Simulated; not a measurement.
# Ga3Mo: a trial structure relaxed, part 3 of 4

Where does Ga3Mo go from the start given, BiF3 (D0_3) type (Fm-3m, No. 225)?

DFT PBE, scalar-relativistic, plane waves, PAW. The steps go on from the part before.

**5. Full relaxation**

input.yaml reads:

```yaml
crystal:
  lattice:
    - [0.0, 3.2019335063, 3.2019335063]
    - [3.2019335063, 0.0, 3.2019335063]
    - [3.2019335063, 3.2019335063, 0.0]
  atoms:
    - { symbol: Ga, position: [0.5, 0.5, 0.5] }
    - { symbol: Ga, position: [0.25, 0.25, 0.25] }
    - { symbol: Ga, position: [0.75, 0.75, 0.75] }
    - { symbol: Mo, position: [0.0, 0.0, 0.0] }
basis:
  ecutwfc: 420
kpoints:
  mp_grid: { grid: [12, 12, 12] }
hamiltonian:
  xc: pbe
scf:
  occupations: { method: gaussian, width: 0.1 }
output:
  forces: true
  stress: true
  eigenvalues: true
relax:
  adjacent_minimum: "off"
  f_tol: 0.01
  max_steps: 80
  cell: { stress_tol: 0.05 }
```

Started as:

```console
$ dft run input.yaml --threads 1 --pin off --max-ram 2560MiB --backend cpu --events-out ev --progress --plain --runs-dir out
```

The log of the run:

```text
Warning: RAYON_NUM_THREADS=1 ignored (pool sized by the plan → 1); use --threads N
Engine: dft, x86_64-unknown-linux-gnu
Pseudopotentials: kind: paw
Pseudopotential: Ga, paw, valence charge 13, recommended cutoff 420 eV (normal), Ga.paw
Pseudopotential: Mo, paw, valence charge 14, recommended cutoff 420 eV (normal), Mo.paw
Functional definition: PBE
  parameter kappa = 0.804
  parameter beta = 0.06672455060314922
  exchange = pbe_x(kappa = kappa, mu = beta*pi^2/3)
  correlation = pbe_c(beta = beta)
Crystal: 4 atoms, lattice volume = 65.655 Å³
Basis set: ecut = 420 eV, 1243 PW (Γ), exchange–correlation on 64×64×64 points (8 copies of the dense FFT grid, shifted against one another)
Bands: 32, of which v1, the nominal top of the filled ones, is band 27 counted from 1 (26 counted from 0)
Symmetry: 48 space group operations
Space group: Fm-3m (ITA 225), of the structure as read, at distance tolerance 4.0e-5 Å
k-points: 72 of 1728
Non-local potential: Ga, projectors of the file, l = 0: 2, l = 1: 2, l = 2: 3, l = 3: 1
Non-local potential: Mo, projectors of the file, l = 0: 3, l = 1: 2, l = 2: 2, l = 3: 1
PAW form: soft (Blöchl's): semilocal exchange-correlation on the pseudo side does not see the compensation charge
PAW one-centre angular grid: Ga, 590 points (default); XC on 64 Gauss nodes
PAW one-centre angular grid: Mo, 590 points (default); XC on 64 Gauss nodes
Initial density: superposition of atomic densities (neutral atoms: chi_scale 0, normalization atom), corrected by the library's trained network
Initial wavefunctions: pseudopotential atomic-orbital guess
Functional: x = pbe(κ = 0.804, μ = 0.2195149727645171), c = pbe(β = 0.06672455060314922)
SCF iter   1: F=—  HF=-16303.445841 eV  |F-HF|=—  |Δ(HF+E_count)|=         —  Δρ=3.33e-3  dr2=2.90e-3  ethr=1.77e-3  ⟨swp⟩=5.5  Hψ=8125  notcnv=0
preconditioner: auto → Kerker (q_TF=auto, 2.633 Å⁻¹)  [metal: Δε(μ)=0.007 eV  Ē_g=13.633 eV  σ=0.100 eV  W_gap=0.04  n_scr=14 (ndim 8)  ℏωp=30.7 eV  f_vac=0.000  D(μ)=2.91/eV (n_scr^D=26)]
SCF iter   2: F=—  HF=-16303.447403 eV  |F-HF|=—  |Δ(HF+E_count)|=   1.56e-3  Δρ=2.01e-3  dr2=1.20e-3  ethr=5.48e-6  ⟨swp⟩=2.1  Hψ=3620  notcnv=0
SCF iter   3: F=—  HF=-16303.447622 eV  |F-HF|=—  |Δ(HF+E_count)|=   2.19e-4  Δρ=3.94e-4  dr2=1.17e-4  ethr=2.27e-6  ⟨swp⟩=2.1  Hψ=3441  notcnv=0
SCF iter   4: F=—  HF=-16303.447537 eV  |F-HF|=—  |Δ(HF+E_count)|=   8.50e-5  Δρ=1.64e-4  dr2=2.17e-5  ethr=2.21e-7  ⟨swp⟩=2.0  Hψ=3638  notcnv=0
SCF iter   5: F=—  HF=-16303.447531 eV  |F-HF|=—  |Δ(HF+E_count)|=   5.85e-6  Δρ=3.95e-5  dr2=7.08e-7  ethr=4.09e-8  ⟨swp⟩=2.0  Hψ=2796  notcnv=0
SCF iter   6: F=-16303.447531 eV  HF=-16303.447531 eV  |F-HF|=5.33e-8  |Δ(HF+E_count)|=   1.85e-8  Δρ=1.19e-5  dr2=7.04e-8  ethr=1.89e-10  ⟨swp⟩=6.5  Hψ=9951  notcnv=0
SCF 1 converged in 6 iterations: F = -16303.447531 eV  dr2 = 7.04e-8
relax step   1: F+E_penalty+E_count = -16303.44753129 eV  Δ(F+E_penalty+E_count) = +0.000e0 eV  max|allowed force component| = 3.469e-18 eV/Å  Δτ_max = 0.0000 Å  P = -0.535 GPa  Ω = 65.655 Å³  (6 SCF iters, dr2 threshold 1.00e-7 eV, accepted)
Crystal: 4 atoms, lattice volume = 65.120 Å³
Initial density: handed on by an earlier stage of this run
Initial wavefunctions: those handed on with the density
iter 1 solved again at ethr=9.50e-8 eV; its pass at ethr=3.10e-3 eV (dr2=5.04e-5 eV) is discarded
SCF iter   1: F=—  HF=-16303.448167 eV  |F-HF|=—  |Δ(HF+E_count)|=         —  Δρ=3.06e-4  dr2=6.26e-5  ethr=9.50e-8  ⟨swp⟩=3.0  Hψ=10944  notcnv=0
preconditioner: auto → Kerker (q_TF=auto, 2.636 Å⁻¹)  [metal: Δε(μ)=0.009 eV  Ē_g=13.656 eV  σ=0.100 eV  W_gap=0.05  n_scr=14 (ndim 8)  ℏωp=30.9 eV  f_vac=0.000  D(μ)=2.93/eV (n_scr^D=26)]
SCF iter   2: F=—  HF=-16303.448157 eV  |F-HF|=—  |Δ(HF+E_count)|=   1.01e-5  Δρ=2.00e-4  dr2=2.30e-5  ethr=9.50e-8  ⟨swp⟩=2.0  Hψ=3742  notcnv=0
SCF iter   3: F=—  HF=-16303.448154 eV  |F-HF|=—  |Δ(HF+E_count)|=   3.46e-6  Δρ=7.25e-5  dr2=4.03e-6  ethr=4.33e-8  ⟨swp⟩=2.0  Hψ=3384  notcnv=0
iter 4 did not close the SCF: its close was put off for the readings that it lacked (scf_convergence_deferred on its scf_iter line)
SCF iter   4: F=-16303.448151 eV  HF=-16303.448151 eV  |F-HF|=3.91e-9  |Δ(HF+E_count)|=   2.55e-6  Δρ=1.82e-5  dr2=1.47e-7  ethr=7.60e-9  ⟨swp⟩=2.0  Hψ=3816  notcnv=0
iter 5 did not close the SCF: its close was put off for the readings that it lacked (scf_convergence_deferred on its scf_iter line)
SCF iter   5: F=-16303.448151 eV  HF=-16303.448151 eV  |F-HF|=2.63e-9  |Δ(HF+E_count)|=   7.45e-8  Δρ=4.38e-6  dr2=6.41e-9  ethr=2.77e-10  ⟨swp⟩=2.0  Hψ=3932  notcnv=0
SCF iter   6: F=-16303.448151 eV  HF=-16303.448151 eV  |F-HF|=3.77e-10  |Δ(HF+E_count)|=   1.16e-9  Δρ=7.29e-7  dr2=3.15e-10  ethr=1.21e-11  ⟨swp⟩=1.2  Hψ=6331  notcnv=0
SCF 2 converged in 6 iterations: F = -16303.448151 eV  dr2 = 3.15e-10
relax step   2: F+E_penalty+E_count = -16303.44815123 eV  Δ(F+E_penalty+E_count) = -6.199e-4 eV  max|allowed force component| = 7.170e-17 eV/Å  Δτ_max = 0.0000 Å  P = +0.286 GPa  Ω = 65.120 Å³  energy of the carried Pulay correction = +1.936e-4 eV  (6 SCF iters, dr2 threshold 4.00e-7 eV, accepted)
Crystal: 4 atoms, lattice volume = 65.305 Å³
iter 1 solved again at ethr=1.25e-8 eV; its pass at ethr=3.10e-3 eV (dr2=6.63e-6 eV) is discarded
SCF iter   1: F=—  HF=-16303.448249 eV  |F-HF|=—  |Δ(HF+E_count)|=         —  Δρ=1.06e-4  dr2=7.79e-6  ethr=1.25e-8  ⟨swp⟩=3.1  Hψ=10776  notcnv=0
preconditioner: auto → Kerker (q_TF=auto, 2.635 Å⁻¹)  [metal: Δε(μ)=0.008 eV  Ē_g=13.649 eV  σ=0.100 eV  W_gap=0.04  n_scr=14 (ndim 8)  ℏωp=30.8 eV  f_vac=0.000  D(μ)=2.93/eV (n_scr^D=26)]
SCF iter   2: F=—  HF=-16303.448248 eV  |F-HF|=—  |Δ(HF+E_count)|=   1.59e-6  Δρ=6.95e-5  dr2=2.85e-6  ethr=1.25e-8  ⟨swp⟩=2.0  Hψ=3737  notcnv=0
SCF iter   3: F=—  HF=-16303.448247 eV  |F-HF|=—  |Δ(HF+E_count)|=   4.43e-7  Δρ=2.50e-5  dr2=4.91e-7  ethr=5.38e-9  ⟨swp⟩=2.1  Hψ=3354  notcnv=0
iter 4 did not close the SCF: its close was put off for the readings that it lacked (scf_convergence_deferred on its scf_iter line)
SCF iter   4: F=-16303.448247 eV  HF=-16303.448247 eV  |F-HF|=1.07e-10  |Δ(HF+E_count)|=   3.10e-7  Δρ=6.59e-6  dr2=1.93e-8  ethr=9.27e-10  ⟨swp⟩=2.0  Hψ=3818  notcnv=0
iter 5 did not close the SCF: its close was put off for the readings that it lacked (scf_convergence_deferred on its scf_iter line)
SCF iter   5: F=-16303.448247 eV  HF=-16303.448247 eV  |F-HF|=3.09e-10  |Δ(HF+E_count)|=   8.88e-9  Δρ=1.47e-6  dr2=7.60e-10  ethr=3.65e-11  ⟨swp⟩=2.0  Hψ=3932  notcnv=0
SCF iter   6: F=-16303.448247 eV  HF=-16303.448247 eV  |F-HF|=4.73e-11  |Δ(HF+E_count)|=  1.24e-10  Δρ=2.56e-7  dr2=4.01e-11  ethr=1.43e-12  ⟨swp⟩=1.0  Hψ=6278  notcnv=0
SCF 3 converged in 6 iterations: F = -16303.448247 eV  dr2 = 4.01e-11
relax step   3: F+E_penalty+E_count = -16303.44824695 eV  Δ(F+E_penalty+E_count) = -9.572e-5 eV  max|allowed force component| = 1.388e-17 eV/Å  Δτ_max = 0.0000 Å  P = -0.003 GPa  Ω = 65.305 Å³  energy of the carried Pulay correction = +1.264e-4 eV  (6 SCF iters, dr2 threshold 2.04e-7 eV, accepted)
Initial wavefunctions: pseudopotential atomic-orbital guess (no wavefunctions were taken with the density)
iter 1 solved again at ethr=2.44e-9 eV; its pass at ethr=3.10e-3 eV (dr2=1.29e-6 eV) is discarded
SCF iter   1: F=—  HF=-16303.448117 eV  |F-HF|=—  |Δ(HF+E_count)|=         —  Δρ=8.26e-6  dr2=1.34e-8  ethr=2.44e-9  ⟨swp⟩=4.0  Hψ=15512  notcnv=0
preconditioner: auto → Kerker (q_TF=auto, 2.635 Å⁻¹)  [metal: Δε(μ)=0.008 eV  Ē_g=13.648 eV  σ=0.100 eV  W_gap=0.04  n_scr=14 (ndim 8)  ℏωp=30.8 eV  f_vac=0.000  D(μ)=2.93/eV (n_scr^D=26)]
SCF iter   2: F=—  HF=-16303.448117 eV  |F-HF|=—  |Δ(HF+E_count)|=   3.54e-7  Δρ=8.33e-6  dr2=2.02e-8  ethr=2.52e-11  ⟨swp⟩=2.0  Hψ=3848  notcnv=0
SCF iter   3: F=—  HF=-16303.448117 eV  |F-HF|=—  |Δ(HF+E_count)|=   1.15e-9  Δρ=2.64e-6  dr2=2.04e-9  ethr=2.52e-11  ⟨swp⟩=2.0  Hψ=3697  notcnv=0
SCF iter   4: F=—  HF=-16303.448117 eV  |F-HF|=—  |Δ(HF+E_count)|=   1.98e-9  Δρ=3.90e-7  dr2=6.73e-11  ethr=3.85e-12  ⟨swp⟩=2.1  Hψ=3785  notcnv=0
iter 5 did not close the SCF: its close was put off for the readings that it lacked (scf_convergence_deferred on its scf_iter line)
SCF iter   5: F=-16303.448117 eV  HF=-16303.448117 eV  |F-HF|=3.64e-12  |Δ(HF+E_count)|=  1.86e-10  Δρ=1.17e-7  dr2=6.61e-12  ethr=1.00e-12  ⟨swp⟩=2.2  Hψ=3287  notcnv=0
SCF iter   6: F=-16303.448117 eV  HF=-16303.448117 eV  |F-HF|=7.28e-12  |Δ(HF+E_count)|=  1.09e-11  Δρ=4.18e-8  dr2=9.16e-13  ethr=1.00e-12  ⟨swp⟩=3.0  Hψ=8021  notcnv=0
SCF 4 converged in 6 iterations: F = -16303.448117 eV  dr2 = 9.16e-13
relax step   4: F+E_penalty+E_count = -16303.44811674 eV  Δ(F+E_penalty+E_count) = +1.302e-4 eV  max|allowed force component| = 6.245e-17 eV/Å  Δτ_max = 0.0000 Å  P = -0.002 GPa  Ω = 65.305 Å³  stress off target by 1.88e-3 GPa  SCF on the basis re-selected at this cell (its energy is not comparable with the rows above)  (6 SCF iters)
basis re-selected at this cell: Δ(F+E_penalty+E_count) = +1.302e-4 eV, ΔP = +0.001 GPa vs the last step (what re-selecting the basis moved, of the pressure what is left beyond the Pulay correction that the steps carried, after the strain that the cell walked since its last selection, with what the two solves' SCF thresholds leave and, on support functions, any second-order correction that the steps lacked; it is no measure of the basis error at this ecutwfc). This SCF's stress stands 1.88e-3 GPa from its target on what of the cell is left free (relax.cell.stress_tol is 5.00e-2 GPa) and its largest allowed force component is 6.25e-17 eV/Å (relax.f_tol is 1.00e-2 eV/Å): within both
SCF converged after 6 iterations
Free energy (F): -16303.448117 eV
Harris-Foulkes:  -16303.448117 eV  (|F-HF|=7.28e-12)
Internal energy: -16303.433476 eV  (E = F + TS)
E sigma→0 (E₀):  -16303.440796 eV
Entropy (-TS):   -0.014641 eV (-3.660 meV/atom)
Fermi energy:    13.786773 eV
--- Per-component energies (eV) ---
  E_band       = -101.704331
  E_kinetic    = 789.275763
  E_local      = -5854.946598  (includes V_loc(G=0)·N_el)
  E_nonlocal   = 1416.733217
  E_hartree    = 2661.256673
  E_xc         = -391.271911
  E_vxc        = -403.495298  (∫ρ·V_xc dr)
  E_paw        = -9164.529010  (= ΣΔE_a)
  E_vpaw       = -1371.784498  (= ΣTr[D̂ρ^β])
  E_aug_tail   = -0.000306  (compensation charges beyond the density's cutoff)
  E_ewald      = -5759.951304
  E_smearing   = -0.014641  (= −TS)
  E_closure    = 0.000000  (closes the sum)
  Σ components = -16303.448117   (vs F -16303.448117, Δ=0.00e0)
--- Forces (eV/Å), atoms counted from 1 ---
  atom   1  Ga     0.00000000    -0.00000000     0.00000000
  atom   2  Ga     0.00000000    -0.00000000     0.00000000
  atom   3  Ga    -0.00000000     0.00000000    -0.00000000
  atom   4  Mo    -0.00000000    -0.00000000    -0.00000000
  max |Σ_I F_I| component: 4.63e-17 eV/Å
--- Stress (GPa, compression-positive) ---
       -0.001885      -0.000000       0.000000
       -0.000000      -0.001885       0.000000
        0.000000       0.000000      -0.001885
  P = ⅓ Tr σ = -0.0019 GPa (-0.019 kbar)
--- Band table (eV; the first three rows and the last of 72) ---
  k-point 0: bands = ["-46.6823", "-20.8168", "-20.8168", "-20.8168", "-1.3984", "-1.3984", "-1.3786", "-1.3786", "-1.3786", "-1.1005", "-1.1005", "-1.1005", "-1.0375", "-1.0375", "-0.9449", "-0.9449", "-0.9449", "-0.8972", "-0.8972", "2.4276", "10.7954", "10.7954", "10.7954", "11.8924", "13.1615", "13.1615", "14.2768", "14.3091", "14.3091", "14.3091", "18.2528", "18.2528"]
  k-point 1: bands = ["-46.6823", "-20.8175", "-20.8169", "-20.8169", "-1.3940", "-1.3940", "-1.3806", "-1.3806", "-1.3806", "-1.0987", "-1.0987", "-1.0966", "-1.0364", "-1.0364", "-0.9485", "-0.9466", "-0.9466", "-0.8996", "-0.8996", "2.5099", "10.1969", "10.8121", "10.8121", "12.4075", "12.9074", "12.9074", "13.3754", "14.6773", "14.6773", "15.4579", "17.3218", "17.8230"]
  k-point 2: bands = ["-46.6822", "-20.8194", "-20.8172", "-20.8172", "-1.3859", "-1.3859", "-1.3856", "-1.3819", "-1.3819", "-1.0929", "-1.0929", "-1.0843", "-1.0340", "-1.0340", "-0.9606", "-0.9512", "-0.9512", "-0.9064", "-0.9064", "2.7560", "9.2301", "10.8318", "10.8318", "12.3097", "12.5762", "12.5762", "13.7332", "15.3561", "15.3561", "15.6414", "17.1056", "17.1056"]
  k-point 71: bands = ["-46.6819", "-20.8237", "-20.8237", "-20.8205", "-1.4071", "-1.4036", "-1.4036", "-1.3458", "-1.3109", "-1.0929", "-1.0738", "-1.0738", "-1.0434", "-1.0176", "-0.9806", "-0.9806", "-0.9494", "-0.9494", "-0.9093", "6.3395", "6.7735", "6.7735", "8.9622", "12.3778", "12.3778", "13.2961", "13.4415", "14.5388", "16.2220", "17.2626", "17.2626", "18.6732"]
--- Relaxed structure (3 steps of the walk, 3 accepted, 1 SCFs on fresh bases) ---
  F+E_penalty+E_count = -16303.44811674 eV   max|allowed force component| = 6.245e-17 eV/Å   (the final SCF, on the basis selected at the relaxed cell)
  cell:  # Å, volume = 65.3053 Å³
    - [-1.9107645123358462e-35, 3.19624122123457, 3.19624122123457]
    - [3.19624122123457, 6.369215041119489e-35, 3.19624122123457]
    - [3.19624122123457, 3.19624122123457, 0.0]
  atoms:
    - { symbol: Ga, position: [0.49999999999999994, 0.49999999999999994, 0.49999999999999994] }
    - { symbol: Ga, position: [0.24999999999999997, 0.24999999999999997, 0.24999999999999997] }
    - { symbol: Ga, position: [0.7499999999999999, 0.7499999999999999, 0.7499999999999999] }
    - { symbol: Mo, position: [1.5679457415945322e-34, -1.1003815019681906e-34, -1.1097797781415845e-34] }
```

It took 24 s on 1 thread of Intel Xeon Platinum 8375C at 2.90GHz (Ice Lake), shared host; peak memory 0.46 GiB.

Step by step:

```
step  energy from step 1 (eV/cell)  largest force component (eV/Å)  pressure (GPa)  volume (Å³)
   1                        0.0000                          0.0000           -0.53        65.65
   2                       -0.0006                          0.0000            0.29        65.12
   3                       -0.0007                          0.0000            0.00        65.31
   4                       -0.0006                          0.0000            0.00        65.31
```

Step 1 is the start. Step 4 repeats the geometry before it on a plane-wave basis chosen anew for that cell, so its energy need not be comparable with the rows above.

Lengths and angles in the start's conventional setting:

|  | before | after | change |
| --- | --- | --- | --- |
| a (Å) | 6.404 | 6.392 | -0.2 % |
| b (Å) | 6.404 | 6.392 | -0.2 % |
| c (Å) | 6.404 | 6.392 | -0.2 % |
| volume (Å³/atom) | 16.41 | 16.33 | -0.5 % |
| shortest distance (Å) | 2.773 | 2.768 | -0.2 % |
| space group (0.01 Å) | Fm-3m | Fm-3m | same |

Forces and stress were held to the start's 48 operations: a distortion of lower symmetry was not tested.

**6. Stability test: the unmoved cell on a coarse mesh**

input.yaml reads:

```yaml
crystal:
  lattice:
    - [0.0, -3.1962412212, -3.1962412212]
    - [-3.1962412212, 0.0, -3.1962412212]
    - [3.1962412212, 3.1962412212, -6.3924824425]
  atoms:
    - { symbol: Ga, position: [0.25, 0.25, 0.25] }
    - { symbol: Ga, position: [0.75, 0.75, 0.75] }
    - { symbol: Ga, position: [0.625, 0.625, 0.125] }
    - { symbol: Ga, position: [0.125, 0.125, 0.625] }
    - { symbol: Ga, position: [0.875, 0.875, 0.375] }
    - { symbol: Ga, position: [0.375, 0.375, 0.875] }
    - { symbol: Mo, position: [0.5, 0.5, 0.5] }
    - { symbol: Mo, position: [1.0, 0.0, 0.0] }
basis:
  ecutwfc: 420
kpoints:
  mp_grid: { grid: [6, 6, 6] }
hamiltonian:
  xc: pbe
scf:
  occupations: { method: gaussian, width: 0.1 }
output:
  forces: true
  stress: true
  eigenvalues: true
```

Started as:

```console
$ dft run input.yaml --threads 1 --pin off --max-ram 2560MiB --backend cpu --events-out ev --progress --plain --runs-dir out
```

The log of the run, cut to the lines that bear on the results:

```text
[...]
SCF converged after 8 iterations
Free energy (F): -32606.859525 eV
[...]
E sigma→0 (E₀):  -32606.843027 eV
Entropy (-TS):   -0.032995 eV (-4.124 meV/atom)
Fermi energy:    13.784321 eV
[...]
--- Forces (eV/Å), atoms counted from 1 ---
  atom   1  Ga    -0.00000000     0.00000000     0.00000000
  atom   2  Ga     0.00000000     0.00000000     0.00000000
  atom   3  Ga     0.00671406     0.00671406    -0.00671406
[...]
  atom   5  Ga    -0.00671406    -0.00671406     0.00671406
  atom   6  Ga    -0.00671406    -0.00671406     0.00671406
  atom   7  Mo    -0.00000000    -0.00000000     0.00000000
  atom   8  Mo    -0.00000000     0.00000000     0.00000000
[...]
--- Stress (GPa, compression-positive) ---
        0.246211      -0.161907       0.161907
       -0.161907       0.246211       0.161907
        0.161907       0.161907       0.246211
  P = ⅓ Tr σ = 0.2462 GPa (2.462 kbar)
--- Band table (eV; the first three rows and the last of 32) ---
[...]
```

It took 12 s on 1 thread of Intel Xeon Platinum 8375C at 2.90GHz (Ice Lake), shared host; peak memory 0.56 GiB.

The cell is 2 times the relaxed one, so that distortions of longer period can show.

[end of part 3 of 4]
